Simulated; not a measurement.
# KC: from a guess to a relaxed structure, part 3 of 4

Aim: relax a trial structure of KC and see where it ends.

DFT PBE, scalar-relativistic, plane waves, PAW.

## Step 6: Changing settings: occupations.method methfessel_paxton, occupations.width 0.025

Input file input.yaml:

```yaml
crystal:
  lattice:
    - [3.9660481611, -5.4582543387, 0.0]
    - [3.9660481611, 5.4582543387, 0.0]
    - [0.0, 0.0, 5.4560936775]
  atoms:
    - { symbol: K, position: [0.5, 0.5, 0.5] }
    - { symbol: C, position: [0.5, 0.5, 0.0], spin: 2.23 }
basis:
  ecutwfc: 420
kpoints:
  mp_grid: { grid: [6, 6, 6] }
hamiltonian:
  xc: pbe
scf:
  occupations: { method: methfessel_paxton, width: 0.025 }
output:
  forces: true
  eigenvalues: true
  stress: true
magnetization:
  spin_polarized: true
```

Launch:

```console
dft run input.yaml --threads 1 --pin off --max-ram 2048MiB --backend cpu --events-out ev --progress --plain --runs-dir out
```

The program printed:

```text
Warning: RAYON_NUM_THREADS=1 ignored (pool sized by the plan → 1); use --threads N
Engine: dft, aarch64-unknown-linux-gnu
Pseudopotentials: kind: paw
Pseudopotential: K, paw, valence charge 9, recommended cutoff 420 eV (normal), K.paw
Pseudopotential: C, paw, valence charge 4, recommended cutoff 420 eV (normal), C.paw
Functional definition: PBE
  parameter kappa = 0.804
  parameter beta = 0.06672455060314922
  exchange = pbe_x(kappa = kappa, mu = beta*pi^2/3)
  correlation = pbe_c(beta = beta)
Crystal: 2 atoms, lattice volume = 236.224 Å³
Basis set: ecut = 420 eV, 4617 PW (Γ), exchange–correlation on 96×96×80 points (8 copies of the dense FFT grid, shifted against one another)
Bands: 12, of which v1, the nominal top of the filled ones, is band 7 counted from 1 (6 counted from 0)
Symmetry: 8 space group operations
Space group: Cmmm (ITA 65), of the structure as read, at distance tolerance 6.2e-5 Å
Magnetic group: BNS 65.481 (UNI 579), of the structure as read, at distance tolerance 6.2e-5 Å
k-points: 52 of 216
Non-local potential: K, projectors of the file, l = 0: 3, l = 1: 2, l = 2: 2
Non-local potential: C, projectors of the file, l = 0: 2, l = 1: 2, l = 2: 1
PAW form: soft (Blöchl's): semilocal exchange-correlation on the pseudo side does not see the compensation charge
PAW one-centre angular grid: K, 110 points (default); XC on 64 Gauss nodes
PAW one-centre angular grid: C, 110 points (default); XC on 64 Gauss nodes
Initial density: superposition of atomic densities (neutral atoms: chi_scale 0, normalization atom)
Starting moments: Σ|m| = 2.23 μB on 1 of 2 sites
Initial wavefunctions: pseudopotential atomic-orbital guess
Functional: x = pbe(κ = 0.804, μ = 0.2195149727645171), c = pbe(β = 0.06672455060314922)
SCF iter   1: F=—  HF=-1784.685388 eV  |F-HF|=—  |Δ(HF+E_count)|=         —  Δρ=2.31e-2 (↑2.31e-2 ↓4.66e-3)  dr2=3.83e0  dr2_m=2.46e-1  M=3.000 μB ∫|m|=3.000 μB  β_m=1.00  ethr=3.10e-3  ⟨swp⟩=6.3  Hψ=8557  notcnv=0
preconditioner: auto → Resta (q_TF=auto, 1.683 Å⁻¹)  ε∞=1.5  [insulator: Δε(μ)=1.882 eV  Ē_g=7.197 eV  σ=0.025 eV  W_gap=1.00  n_scr=22 (ndim 8)  ℏωp=4.8 eV  f_vac=0.382  D(μ)=0.00/eV (n_scr^D=0)  ε∞_Penn≈1.5]
spin=Collinear: Resta preconditioning applied to the charge; magnetization (m = ρ↑ − ρ↓) channel mixes plain (no charge-response kernel on spin).
SCF iter   2: F=—  HF=-1783.564513 eV  |F-HF|=—  |Δ(HF+E_count)|=    1.12e0  S|Δr|=    0.00e0  Δρ=7.20e-3 (↑7.20e-3 ↓2.86e-3)  dr2=9.31e-1  dr2_m=1.28e-2  M=3.000 μB ∫|m|=3.000 μB  β_m=1.00  ethr=3.10e-3  ⟨swp⟩=2.5  Hψ=2954  notcnv=0  defer=119
SCF iter   3: F=—  HF=-1783.307388 eV  |F-HF|=—  |Δ(HF+E_count)|=   2.57e-1  S|Δr|=    0.00e0  Δρ=6.29e-3 (↑6.29e-3 ↓1.19e-3)  dr2=1.36e-1  dr2_m=1.73e-2  M=3.000 μB ∫|m|=3.000 μB  β_m=0.30  ethr=3.10e-3  ⟨swp⟩=2.5  Hψ=2544  notcnv=0  defer=120
SCF iter   4: F=—  HF=-1783.349513 eV  |F-HF|=—  |Δ(HF+E_count)|=   4.21e-2  S|Δr|=    0.00e0  Δρ=2.88e-3 (↑2.88e-3 ↓1.35e-3)  dr2=9.17e-2  dr2_m=2.17e-3  M=3.000 μB ∫|m|=3.000 μB  β_m=1.00  ethr=1.04e-3  ⟨swp⟩=2.4  Hψ=2443  notcnv=0  defer=120
SCF iter   5: F=—  HF=-1783.337324 eV  |F-HF|=—  |Δ(HF+E_count)|=   1.22e-2  S|Δr|=    0.00e0  Δρ=1.21e-3 (↑1.21e-3 ↓3.80e-4)  dr2=5.81e-3  dr2_m=1.14e-3  M=3.000 μB ∫|m|=3.000 μB  β_m=0.30  ethr=7.05e-4  ⟨swp⟩=2.4  Hψ=1959  notcnv=0  defer=120
SCF iter   6: F=—  HF=-1783.338146 eV  |F-HF|=—  |Δ(HF+E_count)|=   8.22e-4  S|Δr|=    0.00e0  Δρ=4.36e-4 (↑4.36e-4 ↓3.83e-4)  dr2=2.68e-3  dr2_m=6.28e-5  M=3.000 μB ∫|m|=3.000 μB  β_m=1.00  ethr=4.47e-5  ⟨swp⟩=3.1  Hψ=2233  notcnv=0  defer=120
SCF iter   7: F=—  HF=-1783.339328 eV  |F-HF|=—  |Δ(HF+E_count)|=   1.18e-3  S|Δr|=    0.00e0  Δρ=1.87e-4 (↑1.87e-4 ↓9.61e-5)  dr2=6.73e-5  dr2_m=4.01e-5  M=3.000 μB ∫|m|=3.000 μB  β_m=0.30  ethr=2.06e-5  ⟨swp⟩=2.6  Hψ=1957  notcnv=0  defer=120
SCF iter   8: F=—  HF=-1783.339380 eV  |F-HF|=—  |Δ(HF+E_count)|=   5.22e-5  S|Δr|=    0.00e0  Δρ=7.60e-5 (↑6.97e-5 ↓7.60e-5)  dr2=2.21e-6  dr2_m=1.08e-5  M=3.000 μB ∫|m|=3.000 μB  β_m=0.30  ethr=5.18e-7  ⟨swp⟩=2.0  Hψ=1912  notcnv=0  defer=120
SCF iter   9: F=—  HF=-1783.339442 eV  |F-HF|=—  |Δ(HF+E_count)|=   6.13e-5  S|Δr|=    0.00e0  Δρ=5.53e-5 (↑5.53e-5 ↓5.53e-5)  dr2=2.26e-7  dr2_m=6.54e-6  M=3.000 μB ∫|m|=3.000 μB  β_m=0.30  ethr=1.70e-8  ⟨swp⟩=2.0  Hψ=2189  notcnv=0  defer=120
Mixer restart at iter 9: flushing history
spin-set hold released at iteration 9 (site moments contracting): the magnetisation degrees of freedom join the quasi-Newton model from the next iteration; the mixer history was flushed
SCF iter  10: F=—  HF=-1783.339628 eV  |F-HF|=—  |Δ(HF+E_count)|=   1.86e-4  S|Δr|=    0.00e0  Δρ=4.52e-5 (↑4.52e-5 ↓4.05e-5)  dr2=2.40e-7  dr2_m=3.91e-6  M=3.000 μB ∫|m|=3.000 μB  β_m=0.65  ethr=1.74e-9  ⟨swp⟩=2.2  Hψ=2061  notcnv=0  defer=120
SCF iter  11: F=—  HF=-1783.339660 eV  |F-HF|=—  |Δ(HF+E_count)|=   3.21e-5  S|Δr|=    0.00e0  Δρ=5.26e-6 (↑4.03e-6 ↓5.26e-6)  dr2=1.52e-7  dr2_m=9.09e-9  M=3.000 μB ∫|m|=3.000 μB  β_m=0.59  ethr=1.74e-9  ⟨swp⟩=2.6  Hψ=2277  notcnv=0  defer=120
SCF iter  12: F=—  HF=-1783.339660 eV  |F-HF|=—  |Δ(HF+E_count)|=   2.01e-8  S|Δr|=    0.00e0  Δρ=3.77e-6 (↑3.77e-6 ↓2.37e-6)  dr2=1.16e-8  dr2_m=1.76e-8  M=3.000 μB ∫|m|=3.000 μB  β_m=0.80  ethr=7.69e-10  ⟨swp⟩=8.6  Hψ=7117  notcnv=0
iter 13 met the thresholds in force, and the SCF goes on: an eigenvalue changes by 1.05 meV, over its tolerance of 0.50 meV (output.eigenvalues, Limitations)
SCF iter  13: F=-1783.339660 eV  HF=-1783.339660 eV  |F-HF|=3.96e-9  |Δ(HF+E_count)|=   5.11e-8  S|Δr|=    0.00e0  Δρ=8.55e-7 (↑8.55e-7 ↓7.09e-7)  dr2=6.08e-10  dr2_m=1.16e-9  M=3.000 μB ∫|m|=3.000 μB  β_m=0.88  ethr=8.90e-11  ⟨swp⟩=4.6  Hψ=5090  notcnv=0
SCF iter  14: F=-1783.339660 eV  HF=-1783.339660 eV  |F-HF|=2.55e-11  |Δ(HF+E_count)|=   4.25e-9  S|Δr|=    0.00e0  Δρ=3.39e-7 (↑3.39e-7 ↓1.15e-7)  dr2=2.66e-10  dr2_m=8.37e-11  M=3.000 μB ∫|m|=3.000 μB  ethr=4.68e-12  ⟨swp⟩=1.6  Hψ=4129  notcnv=0
SCF 1 converged in 14 iterations: F = -1783.339660 eV  dr2 = 2.66e-10
this state was not tested for a lower state beside it, because cold or Methfessel-Paxton smearing, or corrected tetrahedra, fill the levels in a way that the test cannot read (fill_not_monotonic; see scf.lower_state_search)
SCF converged after 14 iterations
an eigenvalue changed by more than its tolerance at an iteration that met the thresholds in force, so the SCF went on 1 time: the last check found none over its tolerance
Magnetization: 3.0000 μB (8.0000 up, 5.0000 down)
Absolute magnetization: 3.0002 μB (∫|ρ↑−ρ↓|, with the PAW one-centre terms)
Spin contamination: 0.0032 ħ² per cell (⟨S²⟩ above its minimum at these occupations)
Per-site moments (μB) at R_I (Å): [(0.06216066152961401, 1.125319320984375), (2.0409457331685923, 1.125319320984375)]
Free energy (F): -1783.339660 eV
Harris-Foulkes:  -1783.339660 eV  (|F-HF|=2.55e-11)
Internal energy: -1783.339660 eV  (E = F + TS)
E sigma→0 (E₀):  -1783.339660 eV
Fermi energy:    -1.374439 eV
Step filling:    the computed levels leave a gap of 1.4580 eV = 58.3 smearing widths at the electron count; against every level under it full and every level over it empty, smearing changes F+E_penalty+E_count by +0.00e0 meV and its σ→0 estimate by +0.00e0 meV
--- Per-component energies (eV) ---
  E_band       = -187.898699
  E_kinetic    = 333.923684
  E_local      = -1304.083634  (includes V_loc(G=0)·N_el)
  E_nonlocal   = 41.075204
  E_hartree    = 497.907311
  E_xc         = -180.451545
  E_vxc        = -220.524780  (∫ρ·V_xc dr)
  E_paw        = -879.812135  (= ΣΔE_a)
  E_vpaw       = -34.104210  (= ΣTr[D̂ρ^β])
  E_aug_tail   = -0.000000  (compensation charges beyond the density's cutoff)
  E_ewald      = -291.898546
  E_smearing   = -0.000000  (= −TS)
  E_closure    = 0.000000  (closes the sum)
  Σ components = -1783.339660   (vs F -1783.339660, Δ=0.00e0)
--- Forces (eV/Å), atoms counted from 1 ---
  atom   1  K      0.00000000     0.00000000     0.00000000
  atom   2  C      0.00000000     0.00000000     0.00000000
  max |Σ_I F_I| component: 1.26e-29 eV/Å
--- Stress (GPa, compression-positive) ---
        0.031563       0.000000       0.000000
        0.000000       0.042662       0.000000
        0.000000       0.000000      -0.009756
  P = ⅓ Tr σ = 0.0215 GPa (0.215 kbar)
--- Band table (eV; the first three rows and the last of 104) ---
  k-point 0 ↑: bands = ["-32.7710", "-16.3323", "-16.3318", "-16.1871", "-10.6258", "-2.2230", "-2.2056", "-2.1111", "-0.2941", "2.3819", "3.1144", "3.5125"]
  k-point 1 ↑: bands = ["-32.7709", "-16.3319", "-16.3314", "-16.2041", "-10.5493", "-2.3611", "-2.2483", "-2.2318", "-0.1349", "2.4962", "3.1223", "3.3115"]
  k-point 2 ↑: bands = ["-32.7707", "-16.3312", "-16.3307", "-16.2373", "-10.3908", "-2.8139", "-2.2977", "-2.2828", "0.2706", "2.1166", "2.8051", "3.4784"]
  k-point 51 ↓: bands = ["-32.7043", "-16.2790", "-16.2783", "-16.0828", "-7.1097", "-0.5073", "0.1130", "0.2095", "2.2545", "2.3266", "3.0844", "3.2052"]
```

Wall time 26 s (1 thread of Arm Neoverse V1, shared host); peak memory 0.58 GiB.

| run | ending | energy change | pressure (GPa) | gap (eV) | abs. moment (μB) | force (eV/Å) | cycles | time |
| --- | --- | --- | --- | --- | --- | --- | --- | --- |
| step 5 | converged | 0 | 0.0 | 1.46 | 3.00 | 0.00 | - | 4.2 min |
| variant | converged | 0.0 meV/atom (σ→0) | 0.0 | 1.46 | 3.00 | 0.00 | 14 | 26 s |

The changed input (smearing) leaves the energy the same to the digits printed.

(Continued in part 4 of 4.)
